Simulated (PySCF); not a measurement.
# C4H10O3 (trimethoxymethane): levels of theory compared

Aim: a comparison of 4 runs (B3LYP/6-31G*, M06-L/6-31G*, PBE0/6-31G*, SVWN5/6-31G*) of C4H10O3 (trimethoxymethane). 

The results are computed with PySCF 2.14.0.

### 1 The molecule

The species is C4H10O3 (17 atoms), meant as a singlet with charge 0. SMILES: `COC(OC)OC`. The shape is that of a GFN2-xTB optimisation. This is one conformer, not always the lowest.

Bond lengths: C1–O2 1.412 Å, O2–C3 1.382 Å, C3–O4 1.377 Å, O4–C5 1.424 Å, C3–O6 1.402 Å, O6–C7 1.410 Å, C1–H8 1.096 Å, C1–H9 1.087 Å, C1–H10 1.092 Å, C3–H11 1.114 Å, C5–H12 1.092 Å, C5–H13 1.091 Å, C5–H14 1.087 Å, C7–H15 1.088 Å, C7–H16 1.094 Å, C7–H17 1.096 Å. Some angles: C1–O2–C3 114.3°, O2–C3–O4 110.1°, O2–C3–O6 108.5°, O4–C3–O6 113.0°, C3–O4–C5 114.4°, C3–O6–C7 113.7°, O2–C1–H8 110.7°, O2–C1–H9 105.7°, O2–C1–H10 111.0°, O2–C3–H11 111.2°.

### 2 A single-point energy at B3LYP/6-31G(d) (spherical functions) (run 1)

The input, run.py:

```python
from pyscf import gto, dft

mol = gto.M(
    atom=[
    ('C', (1.276840, 0.990670, 1.781120)),
    ('O', (1.310180, 0.377380, 0.509490)),
    ('C', (0.208700, -0.408160, 0.226670)),
    ('O', (0.429540, -1.139290, -0.919120)),
    ('C', (0.761630, -0.356120, -2.061090)),
    ('O', (-0.918370, 0.421080, 0.138550)),
    ('C', (-2.134830, -0.284420, 0.031790)),
    ('H', (1.209260, 0.235780, 2.572920)),
    ('H', (2.212720, 1.537090, 1.869410)),
    ('H', (0.431980, 1.678510, 1.862220)),
    ('H', (0.042270, -1.169550, 1.023240)),
    ('H', (0.015270, 0.425350, -2.220950)),
    ('H', (1.744400, 0.100660, -1.937030)),
    ('H', (0.768630, -1.049860, -2.898030)),
    ('H', (-2.913940, 0.470480, -0.044870)),
    ('H', (-2.144110, -0.924770, -0.854610)),
    ('H', (-2.300190, -0.904830, 0.920300)),
],
    max_memory=1860,
    basis='6-31g*',
    spin=0,
    verbose=3,
)

mf = dft.RKS(mol)
mf.xc = 'b3lyp'
mf.grids.level = 5
mf.conv_tol = 1e-10
mf.kernel()
if not mf.converged:
    mf = mf.newton().run(mf.mo_coeff, mf.mo_occ)

etot = mf.e_tot
print('E = %.10f Eh' % etot)
```

Run with:

```sh
$ OMP_NUM_THREADS=1 python run.py
```

Output:

```text
converged SCF energy = -384.075920911448
E = -384.0759209114 Eh
```

It took 54 s on 1 thread of Intel Xeon at 2.70GHz, shared host; peak memory 0.68 GiB.

### 3 A single-point energy at M06-L/6-31G(d) (spherical functions) (run 2)

The input, job.py:

```python
from pyscf import gto, dft

mol = gto.Mole()
mol.atom = '''
C      2.412878     1.872095     3.365829
O      2.475881     0.713145     0.962797
C      0.394386    -0.771311     0.428344
O      0.811713    -2.152946    -1.736885
C      1.439272    -0.672969    -3.894896
O     -1.735468     0.795726     0.261822
C     -4.034244    -0.537476     0.060074
H      2.285170     0.445560     4.862114
H      4.181435     2.904679     3.532673
H      0.816324     3.171924     3.519086
H      0.079879    -2.210129     1.933643
H      0.028856     0.803795    -4.196987
H      3.296438     0.190220    -3.660456
H      1.452500    -1.983948    -5.476483
H     -5.506549     0.889078    -0.084792
H     -4.051781    -1.747562    -1.614979
H     -4.346729    -1.709881     1.739115
'''
mol.charge = 0
mol.max_memory = 1860
mol.basis = '6-31g*'
mol.verbose = 3
mol.unit = 'bohr'
mol.spin = 0
mol.build()

mf = dft.RKS(mol, xc='m06-l')
mf.conv_tol = 1e-10
mf.grids.level = 5
mf.kernel()
if not mf.converged:
    mf = mf.newton().run(mf.mo_coeff, mf.mo_occ)

e_tot = mf.e_tot
print('E = %.10f Eh' % e_tot)
```

Run with:

```sh
$ OMP_NUM_THREADS=1 python job.py
```

Output:

```text
converged SCF energy = -384.014525044526
E = -384.0145250445 Eh
```

Run time: 1.8 min. Hardware: 1 thread of Intel Xeon at 2.70GHz, shared host; peak memory 0.74 GiB.

Run 3 isn't shown in full; the table further down has it.

### 4 A single-point energy at SVWN5/6-31G(d) (spherical functions) (run 4)

The input, run.py:

```python
# COC(OC)OC
from pyscf import gto, dft

mol = gto.Mole()
mol.atom = '''
C        1.276840       0.990670       1.781120
O        1.310180       0.377380       0.509490
C        0.208700      -0.408160       0.226670
O        0.429540      -1.139290      -0.919120
C        0.761630      -0.356120      -2.061090
O       -0.918370       0.421080       0.138550
C       -2.134830      -0.284420       0.031790
H        1.209260       0.235780       2.572920
H        2.212720       1.537090       1.869410
H        0.431980       1.678510       1.862220
H        0.042270      -1.169550       1.023240
H        0.015270       0.425350      -2.220950
H        1.744400       0.100660      -1.937030
H        0.768630      -1.049860      -2.898030
H       -2.913940       0.470480      -0.044870
H       -2.144110      -0.924770      -0.854610
H       -2.300190      -0.904830       0.920300
'''
mol.verbose = 3
mol.spin = 0
mol.charge = 0
mol.basis = '6-31g*'
mol.max_memory = 1860
mol.build()

myscf = dft.RKS(mol)
myscf.xc = 'svwn'
myscf.conv_tol = 1e-10
myscf.grids.level = 5
myscf.kernel()
if not myscf.converged:
    myscf = myscf.newton().run(myscf.mo_coeff, myscf.mo_occ)

e_tot = myscf.e_tot
print('E = %.10f Eh' % e_tot)
```

Run with:

```sh
$ OMP_NUM_THREADS=1 python run.py
```

Output:

```text
converged SCF energy = -380.974365155768
E = -380.9743651558 Eh
```

Wall time 38 s (1 thread of Intel Xeon at 2.70GHz, shared host); peak memory 0.48 GiB.

### 5 All runs side by side

| run | level | energy (Eh) | dipole moment (D) | HOMO energy (eV) | LUMO energy (eV) | wall time |
| --- | --- | --- | --- | --- | --- | --- |
| 1 | B3LYP/6-31G* (spherical functions) | -384.075921 | 1.15 | -7.22 | 2.66 | 54 s |
| 2 | M06-L/6-31G* (spherical functions) | -384.014525 | 1.08 | -6.24 | 2.39 | 1.8 min |
| 3 | PBE0/6-31G* (spherical functions) | -383.643173 | 1.18 | -7.53 | 2.98 | 51 s |
| 4 | SVWN5/6-31G* (spherical functions) | -380.974365 | 1.11 | -5.91 | 1.68 | 38 s |

### 6 What came out

| quantity | value |
| --- | --- |
| run 4: total energy | -380.97437 Eh |
| run 4: dipole moment | 1.11 D |
| run 4: HOMO energy | -5.91 eV |
| run 4: LUMO energy | 1.68 eV |
| run 4: HOMO–LUMO gap | 7.59 eV |

In words: The dipole moment (its size) runs from 1.08 D (M06-L/6-31G*) to 1.18 D (PBE0/6-31G*). The HOMO–LUMO gap runs from 7.59 eV (SVWN5/6-31G*) to 10.51 eV (PBE0/6-31G*). Totals of different functionals can't be ranked against each other. All runs together took 4.2 min, the longest 1.8 min.
